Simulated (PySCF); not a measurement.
# C₆H₈N₂: runs on many settings, part 2 of 2

PySCF 2.14.0. Atoms count from 0. The steps go on from the part before.

## (5) Excited states and response: PBE0/def2-SVPD in methanol

Job settings and geometry (Å):

```
{"job": {"kind": "uv", "xc": "PBE0", "basis": "def2-SVPD", "solvent": "methanol", "nstates": 3, "ntriplets": 2, "tda": false, "scf": {"conv": 1e-07}}, "charge": 0, "multiplicity": 1}
C      2.891838     0.765260     0.085451
C      2.199000    -0.365947     0.047785
C      0.756862    -0.437825     0.127482
C     -0.034980    -1.607505     0.100762
C     -1.328083    -1.159656     0.204944
N     -1.270643     0.186931     0.285092
C     -2.367324     1.101047     0.415917
N     -0.024575     0.633398     0.240899
H      2.388729     1.711508     0.181083
H      3.966526     0.778297     0.023393
H      2.697392    -1.322351    -0.047736
H      0.305949    -2.619308     0.016819
H     -2.262345    -1.684580     0.225990
H     -2.885680     0.951446     1.365855
H     -1.961204     2.109744     0.383498
H     -3.079061     0.968487    -0.401162
```

Level: TDDFT PBE0/def2-SVPD, vertical, IEF-PCM methanol (non-equilibrium linear response), core orbitals frozen in the response.

Output:

```text
final grid: 132208 points
cycle   1  E = -342.2425027676  dE =  1.389e+00  |g| = 4.397e-01  |ddm| = 7.855e+00
cycle   2  E = -342.2047783639  dE =  3.772e-02  |g| = 6.225e-01  |ddm| = 2.078e+00
cycle   3  E = -342.2903390465  dE = -8.556e-02  |g| = 9.602e-02  |ddm| = 9.073e-01
cycle   4  E = -342.2922759239  dE = -1.937e-03  |g| = 3.406e-02  |ddm| = 2.203e-01
cycle   5  E = -342.2925136529  dE = -2.377e-04  |g| = 1.286e-02  |ddm| = 8.520e-02
cycle   6  E = -342.2925509972  dE = -3.734e-05  |g| = 2.626e-03  |ddm| = 2.670e-02
cycle   7  E = -342.2925525431  dE = -1.546e-06  |g| = 8.828e-04  |ddm| = 1.002e-02
cycle   8  E = -342.2925527221  dE = -1.790e-07  |g| = 2.468e-04  |ddm| = 2.305e-03
cycle   9  E = -342.2925527355  dE = -1.337e-08  |g| = 1.084e-04  |ddm| = 8.332e-04
converged SCF energy = -342.2925527355

Static polarisability (au): isotropic 119.828, principal 74.948 121.262 163.273

Singlet excitations
state   eV       nm        f      main configurations
  1   5.1515    240.7   0.44500   H->L 0.97
  2   5.6501    219.4   0.00997   H-1->L 0.84, H->L+1 0.14
  3   6.1846    200.5   0.00276   H-2->L 0.97

Triplet excitations (Tamm-Dancoff, eV): 3.3541 4.6505
```

Run time: 32 s. Hardware: 1 thread of Arm Neoverse V1, shared host; peak memory 1.1 GiB.

The orbitals next to the gap, with their largest atomic shares:

```csv
orbital,eV,atoms
HOMO−3,-8.90,"C1 28 %, C0 19 %, C2 15 %"
HOMO−2,-8.52,"N7 63 %, C2 11 %, N5 9 %"
HOMO−1,-7.36,"C3 29 %, C4 25 %, N7 24 %"
HOMO,-6.51,"C0 22 %, N5 16 %, C2 15 %"
LUMO,-0.72,"C0 24 %, C1 20 %, N7 15 %"
LUMO+1,0.72,"C4 28 %, C3 22 %, N5 12 %"
LUMO+2,0.95,"C6 24 %, C4 14 %, C3 8 %"
```

With each of the 3 states as a Gaussian band of 0.4 eV half-width at 1/e, the curve within the window shown has maxima at 240 nm (ε 18,000) L/(mol cm). Beyond the last state computed it falls off for lack of states. The curve at chosen wavelengths:

```csv
nm,ε (L/mol/cm)
191,69
194,102
197,142
201,220
204,327
207,525
210,893
214,1829
217,3017
220,4712
223,6907
227,10375
230,13041
233,15395
236,17124
240,18097
243,17760
246,16614
249,14865
253,12021
256,9808
259,7728
262,5896
266,3923
269,2800
272,1949
```

Further results of this job:

```csv
property,computed
dipole moment (D),3.61
polarisability (Å³),17.76
HOMO–LUMO gap (eV),5.80
−ε(HOMO) (eV),6.51
```

## (6) Shielding tensors: X3LYP/def2-SVP

Settings changed since step 5:

```diff
@@ -1,2 +1,2 @@
-{"job": {"kind": "uv", "xc": "PBE0", "basis": "def2-SVPD", "solvent": "methanol", "nstates": 3, "ntriplets": 2, "tda": false, "scf": {"conv": 1e-07}}, "charge": 0, "multiplicity": 1}
+{"job": {"kind": "nmr", "xc": "X3LYP", "basis": "def2-SVP", "pop": false, "scf": {"diis": false, "max_cycle": 55}}, "charge": 0, "multiplicity": 1}
 C      2.891838     0.765260     0.085451
```

Level: GIAO X3LYP/def2-SVP NMR shielding, non-relativistic, gas phase.

Output:

```text
final grid: 132208 points
cycle   1  E = -342.4401513966  dE =  1.373e+00  |g| = 4.776e-01  |ddm| = 4.561e+00
cycle   2  E = -342.3786224230  dE =  6.153e-02  |g| = 7.207e-01  |ddm| = 1.314e+00
cycle   3  E = -342.0530699295  dE =  3.256e-01  |g| = 1.354e+00  |ddm| = 1.929e+00
cycle   4  E = -340.8225521677  dE =  1.231e+00  |g| = 2.666e+00  |ddm| = 3.743e+00
cycle   5  E = -328.2659443456  dE =  1.256e+01  |g| = 6.178e+00  |ddm| = 1.241e+01
cycle   6  E = -226.8334708341  dE =  1.014e+02  |g| = 1.626e+01  |ddm| = 5.424e+01
cycle   7  E = -158.3999682133  dE =  6.843e+01  |g| = 1.697e+01  |ddm| = 6.701e+01
cycle   8  E = -88.0806239968  dE =  7.032e+01  |g| = 1.985e+01  |ddm| = 5.412e+01
cycle   9  E = 90.9607217619  dE =  1.790e+02  |g| = 1.931e+01  |ddm| = 6.720e+01
cycle  10  E = -53.5584333391  dE = -1.445e+02  |g| = 1.902e+01  |ddm| = 7.669e+01
[... 35 cycles left out ...]
cycle  46  E = -56.1795418708  dE = -1.486e+02  |g| = 1.888e+01  |ddm| = 7.734e+01
cycle  47  E = 92.3935458035  dE =  1.486e+02  |g| = 1.931e+01  |ddm| = 7.734e+01
cycle  48  E = -56.1795418943  dE = -1.486e+02  |g| = 1.888e+01  |ddm| = 7.734e+01
cycle  49  E = 92.3935458121  dE =  1.486e+02  |g| = 1.931e+01  |ddm| = 7.734e+01
cycle  50  E = -56.1795419030  dE = -1.486e+02  |g| = 1.888e+01  |ddm| = 7.734e+01
cycle  51  E = 92.3935458154  dE =  1.486e+02  |g| = 1.931e+01  |ddm| = 7.734e+01
cycle  52  E = -56.1795419063  dE = -1.486e+02  |g| = 1.888e+01  |ddm| = 7.734e+01
cycle  53  E = 92.3935458165  dE =  1.486e+02  |g| = 1.931e+01  |ddm| = 7.734e+01
cycle  54  E = -56.1795419075  dE = -1.486e+02  |g| = 1.888e+01  |ddm| = 7.734e+01
cycle  55  E = 92.3935458170  dE =  1.486e+02  |g| = 1.931e+01  |ddm| = 7.734e+01
SCF not converged, last energy = 92.3935458170
```

Run time: 37 s. Hardware: 1 thread of Arm Neoverse V1, shared host.

**What went wrong.** The SCF swings between two densities 148.57 Eh apart: plain iteration without DIIS overshoots. The remedy is to turn DIIS on. Numbers printed on the way are no properties of the molecule.

## (7) Side by side: NMR shifts

Isotropic shieldings (ppm) of some atoms, chosen among heavy atoms and hydrogens apart, means over like atoms, with basis size and wall time:

```csv
run,C0,C3,C6,H12,H13,N7,N5,functions,time
HCTH407/6-31G-J,75.0,78.2,147.0,26.05,29.02,-60.1,56.0,128,36 s
KT2/pcSseg-1,76.6,79.8,145.6,24.50,27.58,-52.8,50.3,176,32 s
```

## (8) Outcome

The summary covers parts 1 to 2.

```
                                       quantity                                                                                   value
largest coupling of the table (CAM-B3LYP/3-21G)                                                                1J(C,H) C4–H12, 126.0 Hz
       15N shifts against NH3 (HCTH407/6-31G-J)                                                                        309.5, 193.4 ppm
           shieldings of C, H (HCTH407/6-31G-J)  C2 42.8, C1 60.8, C4 63.0, C0 75.0, C3 78.2, C6 147.0, H12 26.1, H10 26.4 ppm and more
                lowest singlet (PBE0/def2-SVPD)                                                             5.15 eV (241 nm), f = 0.445
                                 lowest triplet                                                                                 3.35 eV
                   range of the shielding of N7                                                                      -60.1 to -52.8 ppm
                  property runs in this session                                         5, of which 1 failed and 0 gave unsound results
```

In words: Single values in the summary come from the first sound run of each kind (CAM-B3LYP/3-21G; HCTH407/6-31G-J; PBE0/def2-SVPD), which need not be the best level. The basis of CAM-B3LYP/3-21G has no polarisation functions, so its couplings are far from converged. Of the pairs tabulated at CAM-B3LYP/3-21G, C4–H12 couples most strongly (126.0 Hz; Fermi contact 124.4 Hz). Couplings across rotatable bonds belong to this one conformer; where others are populated, the observed values are averages. At HCTH407/6-31G-J: The widest tensor belongs to N7: span 421 ppm, with a paramagnetic part of -388 ppm. NICS(1)zz of -25 ppm above the planar ring from C2 marks a diatropic (aromatic) ring current. The lowest singlet, at 5.15 eV, is HOMO→LUMO 0.97 and is bright. The lowest triplet lies 1.80 eV below the lowest singlet (triplets in Tamm-Dancoff, singlets in full TDDFT). Across the 2 runs the shielding of N7 moves most, between -60.1 (HCTH407/6-31G-J) and -52.8 ppm (KT2/pcSseg-1). Couplings from bases without tight functions are rough.
